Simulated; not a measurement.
# Ag2SnS2: a trial structure relaxed, part 2 of 2

Aim: relax Ag2SnS2 from this start, ThCr2Si2 type (I4/mmm, No. 139), and see where it ends.

DFT PBE, scalar-relativistic, plane waves, PAW. The steps go on from the part before.

**4. Relaxing cell and atoms**

input.yaml

```yaml
crystal:
  lattice:
    - [-1.9553242313, 1.9553242313, 6.9023113668]
    - [1.9553242313, -1.9553242313, 6.9023113668]
    - [1.9553242313, 1.9553242313, -6.9023113668]
  atoms:
    - { symbol: Ag, position: [0.25, 0.75, 0.5] }
    - { symbol: Ag, position: [0.75, 0.25, 0.5] }
    - { symbol: Sn, position: [0.0, 0.0, 0.0] }
    - { symbol: S, position: [0.6142915792, 0.6142915792, 0.0] }
    - { symbol: S, position: [0.3857084208, 0.3857084208, 0.0] }
basis:
  ecutwfc: 420
kpoints:
  mp_grid: { grid: [12, 12, 12] }
hamiltonian:
  xc: pbe
scf:
  occupations: { method: gaussian, width: 0.01 }
output:
  forces: true
  stress: true
  eigenvalues: true
relax:
  adjacent_minimum: "off"
  f_tol: 0.01
  max_steps: 80
  cell: { stress_tol: 0.05 }
```

The run is started by

```bash
dft run input.yaml --threads 1 --pin off --max-ram 2560MiB --backend cpu --events-out ev --progress --plain --runs-dir out
```

The program printed:

```text
Warning: RAYON_NUM_THREADS=1 ignored (pool sized by the plan → 1); use --threads N
basis.fft_grid_basis auto: the FFT boxes are laid along the combinations [[1, 0, 1], [0, 1, 1], [0, 0, 1]] of the cell's own vectors, 3.911, 3.911 and 7.436 Å long. The dense box has 27×27×50 points. Along the cell's own vectors, as sized, it would have 50×50×50, 3.43 times as many. Of the 16 symmetry operations that the crystal satisfies within crystal.symmetry.tolerance (time reversal apart; of a slab, those that keep its plane) the dense box along the cell's own vectors carries 16, and the one as laid loses 12 of those. basis.fft_grid_basis: typed keeps the cell's own vectors: state it where this run's energies or levels are differenced outside the engine with another run's, or held beside a run that keeps those vectors.
[... 10 set-up lines as earlier in the session ...]
Crystal: 5 atoms, lattice volume = 105.558 Å³
Basis set: ecut = 420 eV, 2083 PW (Γ), FFT grids on a1+a3, a2+a3, a3, exchange–correlation on 54×54×100 points (8 copies of the dense FFT grid, shifted against one another)
Bands: 39, of which v1, the nominal top of the filled ones, is band 32 counted from 1 (31 counted from 0)
[... 2 set-up lines as earlier in the session ...]
k-points: 163 of 1728
[... 10 set-up lines as earlier in the session ...]
SCF iter   1: F=—  HF=-23009.625726 eV  |F-HF|=—  |Δ(HF+E_count)|=         —  Δρ=1.92e-3  dr2=1.08e-2  ethr=1.77e-3  ⟨swp⟩=6.7  Hψ=25114  notcnv=0
preconditioner: auto → Resta (q_TF=auto, 2.510 Å⁻¹)  ε∞=5.4  [insulator: Δε(μ)=0.132 eV  Ē_g=11.927 eV  σ=0.010 eV  W_gap=1.00  n_scr=32 (ndim 8)  ℏωp=25.0 eV  f_vac=0.000  D(μ)=0.00/eV (n_scr^D=0)  ε∞_Penn≈5.4]
SCF iter   2: F=—  HF=-23009.624906 eV  |F-HF|=—  |Δ(HF+E_count)|=   8.19e-4  Δρ=1.16e-3  dr2=3.69e-3  ethr=1.68e-5  ⟨swp⟩=2.2  Hψ=11347  notcnv=0  defer=302
SCF iter   3: F=—  HF=-23009.624413 eV  |F-HF|=—  |Δ(HF+E_count)|=   4.93e-4  Δρ=2.50e-4  dr2=6.74e-5  ethr=5.77e-6  ⟨swp⟩=2.2  Hψ=9340  notcnv=0  defer=302
SCF iter   4: F=—  HF=-23009.624194 eV  |F-HF|=—  |Δ(HF+E_count)|=   2.19e-4  Δρ=7.74e-5  dr2=6.89e-6  ethr=1.05e-7  ⟨swp⟩=2.2  Hψ=9488  notcnv=0  defer=302
SCF iter   5: F=—  HF=-23009.624195 eV  |F-HF|=—  |Δ(HF+E_count)|=   1.42e-6  Δρ=2.19e-5  dr2=5.55e-7  ethr=1.08e-8  ⟨swp⟩=2.0  Hψ=8839  notcnv=0  defer=302
SCF iter   6: F=-23009.624195 eV  HF=-23009.624195 eV  |F-HF|=9.48e-9  |Δ(HF+E_count)|=   2.87e-7  Δρ=5.86e-6  dr2=5.64e-8  ethr=1.56e-10  ⟨swp⟩=9.0  Hψ=27730  notcnv=0
SCF 1 converged in 6 iterations: F = -23009.624195 eV  dr2 = 5.64e-8
relax step   1: F+E_penalty+E_count = -23009.62419539 eV  Δ(F+E_penalty+E_count) = +0.000e0 eV  max|allowed force component| = 1.134e-2 eV/Å  Δτ_max = 0.0000 Å  P = +0.017 GPa  Ω = 105.558 Å³  (6 SCF iters, dr2 threshold 1.00e-7 eV, accepted)
Crystal: 5 atoms, lattice volume = 105.670 Å³
Basis set: ecut = 420 eV, 2091 PW (Γ), FFT grids on a1+a3, a2+a3, a3, exchange–correlation on 54×54×100 points (8 copies of the dense FFT grid, shifted against one another)
[... 2 set-up lines as earlier in the session ...]
iter 1 solved again at ethr=6.34e-8 eV; its pass at ethr=3.10e-3 eV (dr2=4.06e-5 eV) is discarded
SCF iter   1: F=—  HF=-23009.624439 eV  |F-HF|=—  |Δ(HF+E_count)|=         —  Δρ=1.18e-4  dr2=2.33e-5  ethr=6.34e-8  ⟨swp⟩=3.0  Hψ=32532  notcnv=0
preconditioner: auto → Resta (q_TF=auto, 2.510 Å⁻¹)  ε∞=5.4  [insulator: Δε(μ)=0.094 eV  Ē_g=11.928 eV  σ=0.010 eV  W_gap=1.00  n_scr=32 (ndim 8)  ℏωp=25.0 eV  f_vac=0.000  D(μ)=0.00/eV (n_scr^D=0)  ε∞_Penn≈5.4]
SCF iter   2: F=—  HF=-23009.624214 eV  |F-HF|=—  |Δ(HF+E_count)|=   2.25e-4  Δρ=6.26e-5  dr2=5.54e-6  ethr=3.65e-8  ⟨swp⟩=1.6  Hψ=6529  notcnv=0
SCF iter   3: F=—  HF=-23009.624214 eV  |F-HF|=—  |Δ(HF+E_count)|=   6.40e-7  Δρ=1.11e-5  dr2=1.35e-7  ethr=8.66e-9  ⟨swp⟩=2.0  Hψ=7727  notcnv=0
iter 4 did not close the SCF: its close was put off for the readings that it lacked (scf_convergence_deferred on its scf_iter line)
SCF iter   4: F=-23009.624214 eV  HF=-23009.624214 eV  |F-HF|=2.09e-9  |Δ(HF+E_count)|=   3.13e-8  Δρ=4.13e-6  dr2=1.96e-8  ethr=2.11e-10  ⟨swp⟩=2.1  Hψ=9095  notcnv=0
iter 5 did not close the SCF: its close was put off for the readings that it lacked (scf_convergence_deferred on its scf_iter line)
SCF iter   5: F=-23009.624214 eV  HF=-23009.624214 eV  |F-HF|=8.00e-11  |Δ(HF+E_count)|=   5.69e-9  Δρ=1.09e-6  dr2=1.09e-9  ethr=3.07e-11  ⟨swp⟩=2.0  Hψ=9146  notcnv=0
SCF iter   6: F=-23009.624214 eV  HF=-23009.624214 eV  |F-HF|=2.91e-11  |Δ(HF+E_count)|=  4.00e-10  Δρ=1.98e-7  dr2=4.27e-11  ethr=1.71e-12  ⟨swp⟩=2.0  Hψ=17120  notcnv=0
SCF 2 converged in 6 iterations: F = -23009.624214 eV  dr2 = 4.27e-11
relax step   2: F+E_penalty+E_count = -23009.62421375 eV  Δ(F+E_penalty+E_count) = -1.835e-5 eV  max|allowed force component| = 1.587e-2 eV/Å  Δτ_max = 0.0040 Å  P = -0.006 GPa  Ω = 105.670 Å³  energy of the carried Pulay correction = -2.578e-5 eV  (6 SCF iters, dr2 threshold 3.30e-8 eV, accepted)
Crystal: 5 atoms, lattice volume = 105.620 Å³
iter 1 solved again at ethr=1.08e-8 eV; its pass at ethr=3.10e-3 eV (dr2=6.90e-6 eV) is discarded
SCF iter   1: F=—  HF=-23009.624488 eV  |F-HF|=—  |Δ(HF+E_count)|=         —  Δρ=5.33e-5  dr2=4.45e-6  ethr=1.08e-8  ⟨swp⟩=3.0  Hψ=32296  notcnv=0
preconditioner: auto → Resta (q_TF=auto, 2.510 Å⁻¹)  ε∞=5.4  [insulator: Δε(μ)=0.098 eV  Ē_g=11.929 eV  σ=0.010 eV  W_gap=1.00  n_scr=32 (ndim 8)  ℏωp=25.0 eV  f_vac=0.000  D(μ)=0.00/eV (n_scr^D=0)  ε∞_Penn≈5.4]
SCF iter   2: F=—  HF=-23009.624269 eV  |F-HF|=—  |Δ(HF+E_count)|=   2.19e-4  Δρ=2.83e-5  dr2=1.02e-6  ethr=6.95e-9  ⟨swp⟩=1.8  Hψ=6643  notcnv=0
SCF iter   3: F=—  HF=-23009.624269 eV  |F-HF|=—  |Δ(HF+E_count)|=   1.27e-7  Δρ=4.86e-6  dr2=2.48e-8  ethr=1.59e-9  ⟨swp⟩=2.0  Hψ=7914  notcnv=0
iter 4 did not close the SCF: its close was put off for the readings that it lacked (scf_convergence_deferred on its scf_iter line)
SCF iter   4: F=-23009.624269 eV  HF=-23009.624269 eV  |F-HF|=5.46e-10  |Δ(HF+E_count)|=   5.10e-9  Δρ=1.72e-6  dr2=3.03e-9  ethr=3.88e-11  ⟨swp⟩=2.1  Hψ=9123  notcnv=0
iter 5 did not close the SCF: its close was put off for the readings that it lacked (scf_convergence_deferred on its scf_iter line)
SCF iter   5: F=-23009.624269 eV  HF=-23009.624269 eV  |F-HF|=4.37e-11  |Δ(HF+E_count)|=  3.42e-10  Δρ=4.48e-7  dr2=1.86e-10  ethr=4.74e-12  ⟨swp⟩=2.0  Hψ=10359  notcnv=0
SCF iter   6: F=-23009.624269 eV  HF=-23009.624269 eV  |F-HF|=3.64e-12  |Δ(HF+E_count)|=  8.37e-11  Δρ=7.95e-8  dr2=6.17e-12  ethr=1.00e-12  ⟨swp⟩=1.0  Hψ=16463  notcnv=0
SCF 3 converged in 6 iterations: F = -23009.624269 eV  dr2 = 6.17e-12
relax step   3: F+E_penalty+E_count = -23009.62426907 eV  Δ(F+E_penalty+E_count) = -5.532e-5 eV  max|allowed force component| = 2.748e-3 eV/Å  Δτ_max = 0.0020 Å  P = +0.003 GPa  Ω = 105.620 Å³  energy of the carried Pulay correction = -1.423e-5 eV  (6 SCF iters, dr2 threshold 1.58e-8 eV, accepted)
Initial wavefunctions: pseudopotential atomic-orbital guess (no wavefunctions were taken with the density)
iter 1 solved again at ethr=5.88e-8 eV; its pass at ethr=3.10e-3 eV (dr2=3.76e-5 eV) is discarded
SCF iter   1: F=—  HF=-23009.624506 eV  |F-HF|=—  |Δ(HF+E_count)|=         —  Δρ=2.70e-6  dr2=2.74e-9  ethr=5.88e-8  ⟨swp⟩=4.0  Hψ=43223  notcnv=0
eigensolver tolerance schedule: the retry pair's looser diagonalisation over-reported the residual by 13711.50 of it (diagonalisation noise at 0.35 of the residual, at the tolerance the schedule requests for it); recorded, not acted on — ethr = c·dr2/N_el stays at c = 1.0e-1
preconditioner: auto → Resta (q_TF=auto, 2.510 Å⁻¹)  ε∞=5.4  [insulator: Δε(μ)=0.098 eV  Ē_g=11.928 eV  σ=0.010 eV  W_gap=1.00  n_scr=32 (ndim 8)  ℏωp=25.0 eV  f_vac=0.000  D(μ)=0.00/eV (n_scr^D=0)  ε∞_Penn≈5.4]
SCF iter   2: F=—  HF=-23009.624285 eV  |F-HF|=—  |Δ(HF+E_count)|=   2.21e-4  Δρ=1.46e-6  dr2=6.57e-10  ethr=4.29e-12  ⟨swp⟩=3.1  Hψ=14733  notcnv=0
SCF iter   3: F=—  HF=-23009.624285 eV  |F-HF|=—  |Δ(HF+E_count)|=   1.00e-9  Δρ=7.22e-7  dr2=1.64e-10  ethr=1.03e-12  ⟨swp⟩=1.9  Hψ=8928  notcnv=0
iter 4 did not close the SCF: its close was put off for the readings that it lacked (scf_convergence_deferred on its scf_iter line)
SCF iter   4: F=-23009.624285 eV  HF=-23009.624285 eV  |F-HF|=0.00e0  |Δ(HF+E_count)|=  3.49e-10  Δρ=5.78e-8  dr2=2.85e-12  ethr=1.00e-12  ⟨swp⟩=1.0  Hψ=6360  notcnv=0
iter 5 did not close the SCF: its close was put off for the readings that it lacked (scf_convergence_deferred on its scf_iter line)
SCF iter   5: F=-23009.624285 eV  HF=-23009.624285 eV  |F-HF|=3.64e-12  |Δ(HF+E_count)|=    0.00e0  Δρ=2.02e-8  dr2=6.80e-13  ethr=1.00e-12  ⟨swp⟩=1.0  Hψ=6357  notcnv=0
iter 6 did not close the SCF: its close was put off for the readings that it lacked (scf_convergence_deferred on its scf_iter line)
SCF iter   6: F=-23009.624285 eV  HF=-23009.624285 eV  |F-HF|=3.64e-12  |Δ(HF+E_count)|=  3.64e-12  Δρ=8.15e-9  dr2=1.16e-13  ethr=1.00e-12  ⟨swp⟩=1.0  Hψ=6357  notcnv=0
iter 7 did not close the SCF: its close was put off for the readings that it lacked (scf_convergence_deferred on its scf_iter line)
SCF iter   7: F=-23009.624285 eV  HF=-23009.624285 eV  |F-HF|=0.00e0  |Δ(HF+E_count)|=  3.64e-12  Δρ=3.08e-9  dr2=1.50e-14  ethr=1.00e-12  ⟨swp⟩=1.0  Hψ=6357  notcnv=0
SCF iter   8: F=-23009.624285 eV  HF=-23009.624285 eV  |F-HF|=3.64e-12  |Δ(HF+E_count)|=  3.64e-12  Δρ=7.06e-10  dr2=7.41e-16  ethr=1.00e-12  ⟨swp⟩=1.0  Hψ=13366  notcnv=0
SCF 4 converged in 8 iterations: F = -23009.624285 eV  dr2 = 7.41e-16
relax step   4: F+E_penalty+E_count = -23009.62428454 eV  Δ(F+E_penalty+E_count) = -1.547e-5 eV  max|allowed force component| = 2.748e-3 eV/Å  Δτ_max = 0.0000 Å  P = +0.003 GPa  Ω = 105.620 Å³  stress off target by 1.42e-2 GPa  SCF on the basis re-selected at this cell (its energy is not comparable with the rows above)  (8 SCF iters)
basis re-selected at this cell: Δ(F+E_penalty+E_count) = -1.547e-5 eV, ΔP = -0.000 GPa vs the last step (what re-selecting the basis moved, of the pressure what is left beyond the Pulay correction that the steps carried, after the strain that the cell walked since its last selection, with what the two solves' SCF thresholds leave and, on support functions, any second-order correction that the steps lacked; it is no measure of the basis error at this ecutwfc). This SCF's stress stands 1.42e-2 GPa from its target on what of the cell is left free (relax.cell.stress_tol is 5.00e-2 GPa) and its largest allowed force component is 2.75e-3 eV/Å (relax.f_tol is 1.00e-2 eV/Å): within both
SCF converged after 8 iterations
Free energy (F): -23009.624285 eV
Harris-Foulkes:  -23009.624285 eV  (|F-HF|=3.64e-12)
Internal energy: -23009.624285 eV  (E = F + TS)
E sigma→0 (E₀):  -23009.624285 eV
Fermi energy:    10.299706 eV
--- Per-component energies (eV) ---
  E_band       = -749.329814
  E_kinetic    = 1449.782527
  E_local      = -8247.210163  (includes V_loc(G=0)·N_el)
  E_nonlocal   = 186.644016
  E_hartree    = 3891.538210
  E_xc         = -945.122745
  E_vxc        = -738.311209  (∫ρ·V_xc dr)
  E_paw        = -13138.129326  (= ΣΔE_a)
  E_vpaw       = -1183.312020  (= ΣTr[D̂ρ^β])
  E_aug_tail   = 0.000617  (compensation charges beyond the density's cutoff)
  E_ewald      = -6207.127421
  E_smearing   = -0.000000  (= −TS)
  E_closure    = -0.000000  (closes the sum)
  Σ components = -23009.624285   (vs F -23009.624285, Δ=0.00e0)
--- Forces (eV/Å), atoms counted from 1 ---
  atom   1  Ag    -0.00000000     0.00000000     0.00000000
  atom   2  Ag     0.00000000    -0.00000000     0.00000000
  atom   3  Sn     0.00000000     0.00000000     0.00000000
  atom   4  S      0.00000000    -0.00000000    -0.00274805
  atom   5  S      0.00000000    -0.00000000     0.00274805
  max |Σ_I F_I| component: 3.30e-17 eV/Å
--- Stress (GPa, compression-positive) ---
       -0.002365       0.000000       0.000000
        0.000000      -0.002365       0.000000
        0.000000      -0.000000       0.014176
  P = ⅓ Tr σ = 0.0031 GPa (0.031 kbar)
--- Band table (eV; the first three rows and the last of 163) ---
  k-point 0: bands = ["-80.9768", "-80.9547", "-44.5598", "-44.5598", "-44.4299", "-44.4290", "-44.4290", "-44.4035", "-11.4679", "-11.4578", "-11.4398", "-11.4398", "-11.4143", "-2.7890", "-1.8620", "3.1080", "4.7013", "4.9379", "5.2031", "5.3770", "5.3770", "6.9056", "6.9525", "6.9525", "7.1245", "7.7313", "8.4996", "8.9446", "8.9446", "9.0884", "9.0884", "9.5549", "11.1638", "12.4966", "14.6150", "14.6150", "14.7825", "16.2933", "16.8100"]
  k-point 1: bands = ["-80.9760", "-80.9554", "-44.5608", "-44.5504", "-44.4388", "-44.4290", "-44.4283", "-44.4044", "-11.4666", "-11.4547", "-11.4406", "-11.4404", "-11.4156", "-2.7254", "-1.8320", "3.1541", "4.7947", "4.9105", "5.0890", "5.4360", "5.6115", "6.7253", "6.8403", "6.8699", "7.1231", "7.6548", "8.1532", "8.5064", "8.8644", "9.0331", "9.5113", "9.6629", "11.7251", "12.1763", "14.2021", "14.5420", "15.5001", "15.9237", "16.2996"]
  k-point 2: bands = ["-80.9740", "-80.9574", "-44.5635", "-44.5245", "-44.4656", "-44.4265", "-44.4261", "-44.4067", "-11.4633", "-11.4463", "-11.4427", "-11.4420", "-11.4195", "-2.5498", "-1.7525", "3.2283", "4.7580", "5.0685", "5.3838", "5.5945", "5.8529", "6.4392", "6.5884", "6.6387", "7.0697", "7.4546", "7.5171", "7.8003", "8.3592", "9.0823", "9.8519", "10.2500", "11.5743", "12.6778", "13.7832", "14.0946", "15.5583", "15.5869", "16.6181"]
  k-point 162: bands = ["-80.9768", "-80.9547", "-44.5598", "-44.5598", "-44.4299", "-44.4290", "-44.4290", "-44.4035", "-11.4678", "-11.4578", "-11.4398", "-11.4398", "-11.4143", "-2.5741", "-2.1581", "3.1928", "4.7085", "4.9379", "5.4483", "5.4483", "5.4650", "6.8706", "6.8706", "7.1178", "7.4116", "7.7314", "8.2475", "8.2475", "8.3585", "8.4995", "10.0811", "10.0811", "10.3480", "13.9578", "13.9578", "14.8355", "14.9811", "15.7868", "16.3325"]
--- Relaxed structure (3 steps of the walk, 3 accepted, 1 SCFs on fresh bases) ---
  F+E_penalty+E_count = -23009.62428454 eV   max|allowed force component| = 2.748e-3 eV/Å   (the final SCF, on the basis selected at the relaxed cell)
  cell:  # Å, volume = 105.6197 Å³
    - [-1.9544902969374167, 1.9544902969374167, 6.912226671073311]
    - [1.9544902969374167, -1.9544902969374167, 6.912226671073311]
    - [1.9544902969374167, 1.9544902969374167, -6.912226671073311]
  atoms:
    - { symbol: Ag, position: [0.25000000000000006, 0.75, 0.5] }
    - { symbol: Ag, position: [0.75, 0.25000000000000006, 0.5] }
    - { symbol: Sn, position: [-6.156044076852342e-36, 6.771648484537577e-36, 6.156044076852351e-37] }
    - { symbol: S, position: [0.6144397930530839, 0.6144397930530839, 1.9678685858104722e-35] }
    - { symbol: S, position: [0.3855602069469161, 0.3855602069469161, 2.1207682011070399e-35] }
```

It took 2.7 min on 1 thread of Arm Neoverse V2, shared host; peak memory 0.71 GiB.

The steps of the relaxation:

| step | energy from step 1 (eV/cell) | largest force component (eV/Å) | pressure (GPa) | volume (Å³) |
| --- | --- | --- | --- | --- |
| 1 | 0.0000 | 0.0113 | 0.02 | 105.56 |
| 2 | 0.0000 | 0.0159 | -0.01 | 105.67 |
| 3 | -0.0001 | 0.0027 | 0.00 | 105.62 |
| 4 | -0.0001 | 0.0027 | 0.00 | 105.62 |

Step 1 is the start. Step 4 repeats the geometry before it on a plane-wave basis chosen anew for that cell, so its energy need not be comparable with the rows above.

Lengths and angles in the start's conventional setting:

|  | before | after | change |
| --- | --- | --- | --- |
| a (Å) | 3.911 | 3.909 | 0.0 % |
| b (Å) | 3.911 | 3.909 | 0.0 % |
| c (Å) | 13.805 | 13.824 | +0.1 % |
| volume (Å³/atom) | 21.11 | 21.12 | +0.1 % |
| shortest distance (Å) | 2.708 | 2.708 | 0.0 % |
| space group (0.01 Å) | I4/mmm | I4/mmm | same |

The run keeps the 16 symmetry operations of the start, so it could not have lowered the symmetry.

**5. Changed: ecutrho_ratio 12, xc r2scan, dr2_threshold 1.0e-06**

input.yaml

```yaml
crystal:
  lattice:
    - [-1.9544902969, 1.9544902969, 6.9122266711]
    - [1.9544902969, -1.9544902969, 6.9122266711]
    - [1.9544902969, 1.9544902969, -6.9122266711]
  atoms:
    - { symbol: Ag, position: [0.25, 0.75, 0.5] }
    - { symbol: Ag, position: [0.75, 0.25, 0.5] }
    - { symbol: Sn, position: [0.0, 0.0, 0.0] }
    - { symbol: S, position: [0.6144397931, 0.6144397931, 0.0] }
    - { symbol: S, position: [0.3855602069, 0.3855602069, 0.0] }
basis:
  ecutwfc: 420
  ecutrho_ratio: 12
kpoints:
  mp_grid: { grid: [12, 12, 12] }
hamiltonian:
  xc: r2scan
scf:
  occupations: { method: gaussian, width: 0.01 }
  convergence: { dr2_threshold: 1.0e-06 }
output:
  forces: true
  eigenvalues: true
  stress: true
```

The run is started by

```bash
dft run input.yaml --threads 1 --pin off --max-ram 2560MiB --backend cpu --events-out ev --progress --plain --runs-dir out
```

The program printed, shortened:

```text
Warning: basis.ecutwfc = 420 eV is below the records' recommended 500 eV, and the density's cutoff is lower with it unless basis.ecutrho_ratio is high enough to keep the records' density cutoff: compare with a run at a higher cutoff
Warning: scf.convergence.dr2_threshold = 1e-6 eV is looser than this run's default, which is 1e-7 eV or tighter. The error in the forces grows as the threshold's square root, so leave the key out unless less accurate forces are enough
Warning: output.stress: scf.convergence.dr2_threshold = 1e-6 eV is looser than the 5e-10 eV advised for a printed stress (1e-10 eV for each atom of the cell: 5). What an SCF threshold leaves in a stress goes as its square root, and in the free energy as the threshold itself, and one [...]
Warning: RAYON_NUM_THREADS=1 ignored (pool sized by the plan → 1); use --threads N
[...]
[... 1 set-up line as earlier in the session ...]
Pseudopotential: Ag, paw, valence charge 19, recommended cutoff 500 eV (meta_gga), Ag.paw
Pseudopotential: Sn, paw, valence charge 14, recommended cutoff 500 eV (meta_gga), Sn.paw
Pseudopotential: S, paw, valence charge 6, recommended cutoff 500 eV (meta_gga), S.paw
Functional definition: r2SCAN
[...]
Crystal: 5 atoms, lattice volume = 105.620 Å³
Basis set: ecut = 420 eV, 2083 PW (Γ), FFT grids on a1+a3, a2+a3, a3, exchange–correlation on 192×192×360 points (64 copies of the dense FFT grid, shifted against one another)
Bands: 39, of which v1, the nominal top of the filled ones, is band 32 counted from 1 (31 counted from 0)
[... 2 set-up lines as earlier in the session ...]
k-points: 163 of 1728
[...]
SCF iter   1: F=—  HF=-23058.472541 eV  |F-HF|=—  |Δ(HF+E_count)|=         —  Δρ=8.75e-3  dr2=1.07e-1  dr2_τ=9.21e-3  ethr=1.77e-3  ⟨swp⟩=6.7  Hψ=25131  notcnv=0
[...]
SCF iter   6: F=-23058.471380 eV  HF=-23058.471380 eV  |F-HF|=1.41e-8  |Δ(HF+E_count)|=   3.64e-6  Δρ=1.48e-5  dr2=2.74e-7  dr2_τ=9.96e-9  ethr=1.56e-9  ⟨swp⟩=8.7  Hψ=26096  notcnv=0
[...]
SCF converged after 6 iterations
Free energy (F): -23058.471380 eV
[...]
E sigma→0 (E₀):  -23058.471380 eV
Fermi energy:    10.255653 eV
[...]
--- Forces (eV/Å), atoms counted from 1 ---
  atom   1  Ag     0.00000000    -0.00000000     0.00000000
  atom   2  Ag    -0.00000000     0.00000000     0.00000000
  atom   3  Sn     0.00000000     0.00000000     0.00000000
  atom   4  S     -0.00000000     0.00000000     0.12167763
  atom   5  S      0.00000000     0.00000000    -0.12167763
[...]
--- Stress (GPa, compression-positive) ---
       -1.561145       0.000000      -0.000000
        0.000000      -1.561145      -0.000000
        0.000000       0.000000      -0.603614
  P = ⅓ Tr σ = -1.2420 GPa (-12.420 kbar)
--- Band table (eV; the first three rows and the last of 163) ---
[...]
```

Wall time 75 s (1 thread of Arm Neoverse V2, shared host); peak memory 1.7 GiB.

```tsv
run	ending	energy change	pressure (GPa)	gap (eV)	force (eV/Å)	cycles	time
step 4	converged	-	0.0	0.10	0.00	-	2.7 min
variant	converged	not comparable	-1.2	0.30	0.12	6	75 s
```

After a change of functional the difference of the totals has no physical meaning; the pressure goes from 0.0 to -1.2 GPa, the gap on the mesh goes from 0.10 to 0.30 eV and the largest force goes from 0.00 to 0.12 eV/Å. The numerical grids changed too. The cutoff is under what these potentials recommend, as the log warns, so basis error is mixed in.

**6. Results**

The summary covers parts 1 to 2. Changes of volume or cell count from the first structure of part 1.

Formation energies count from the elements, computed with the same settings in runs not shown here.

```
                          quantity                                                                       value
               cell (conventional)  a = 3.909 Å, b = 3.909 Å, c = 13.824 Å, α = 90.00°, β = 90.00°, γ = 90.00°
                       space group                                                            I4/mmm (No. 139)
                            volume                                                               21.12 Å³/atom
                   gap on the mesh                                                                     0.10 eV
formation energy from the elements                                                              -0.038 eV/atom
```

What this shows: The space group stayed I4/mmm, and from the first guess the volume went from 20.95 to 21.12 Å³/atom. With -0.04 eV/atom it lies under the elements, which doesn't yet make it stable against other compounds of them.

Spin-orbit coupling is left out, though the cell holds Sn; it can move the gap.
